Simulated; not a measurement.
# Bi4O: the cost of one run

Program: an electronic-structure code. Level of theory: DFT PBE, scalar-relativistic, plane waves, PAW. These are calculated values, not measurements.

## Step 1: Starting point

The structure is cubic, space group I-43m (No. 217). The conventional cell has a = 7.000 Å, b = 7.000 Å, c = 7.000 Å, α = 90.00°, β = 90.00°, γ = 90.00°. Bi (site symmetry 3m) has 1 O at 2.09 Å in its first shell of neighbours. O (site symmetry -43m) has 4 Bi at 2.09 Å in its first shell of neighbours.

Structure file:

```
CELL_PARAMETERS angstrom
-3.49997 3.49997 3.49997
3.49997 -3.49997 3.49997
3.49997 3.49997 -3.49997
ATOMIC_POSITIONS crystal
Bi 0.34400 0.34400 0.34400
Bi 0.65600 0.00000 0.00000
Bi 0.00000 0.00000 0.65600
Bi 0.00000 0.65600 0.00000
O 0.00000 0.00000 0.00000
```

Recipe of the guess: species swapped into a database cell of SiF4 (I-43m, No. 217), with O on the Si sites and Bi on the F sites. Its size is a rough estimate.

## Step 2: The guess as it stands, on a coarse mesh

input.yaml reads:

```yaml
crystal:
  lattice:
    - [-3.49997081, 3.49997081, 3.49997081]
    - [3.49997081, -3.49997081, 3.49997081]
    - [3.49997081, 3.49997081, -3.49997081]
  atoms:
    - { symbol: Bi, position: [0.34400001, 0.34400001, 0.34400001] }
    - { symbol: Bi, position: [0.65599999, 0.0, 0.0] }
    - { symbol: Bi, position: [0.0, 0.0, 0.65599999] }
    - { symbol: Bi, position: [0.0, 0.65599999, 0.0] }
    - { symbol: O, position: [0.0, 0.0, 0.0] }
basis:
  ecutwfc: 420
kpoints:
  mp_grid: { grid: [4, 4, 4] }
hamiltonian:
  xc: pbe
scf:
  occupations: { method: gaussian, width: 0.1 }
  lower_state_search: "off"
output:
  forces: true
  stress: true
  eigenvalues: true
```

The run is started by

```bash
$ dft run input.yaml --threads 1 --pin off --max-ram 2560MiB --backend cpu --events-out ev --progress --plain --runs-dir out
```

**Question.** How long does this run take on 1 thread of Intel Xeon at 2.50GHz (Skylake/Cascade Lake), shared host, and how much memory does it need?

About 8.2 s, with a peak of 0.39 GiB.
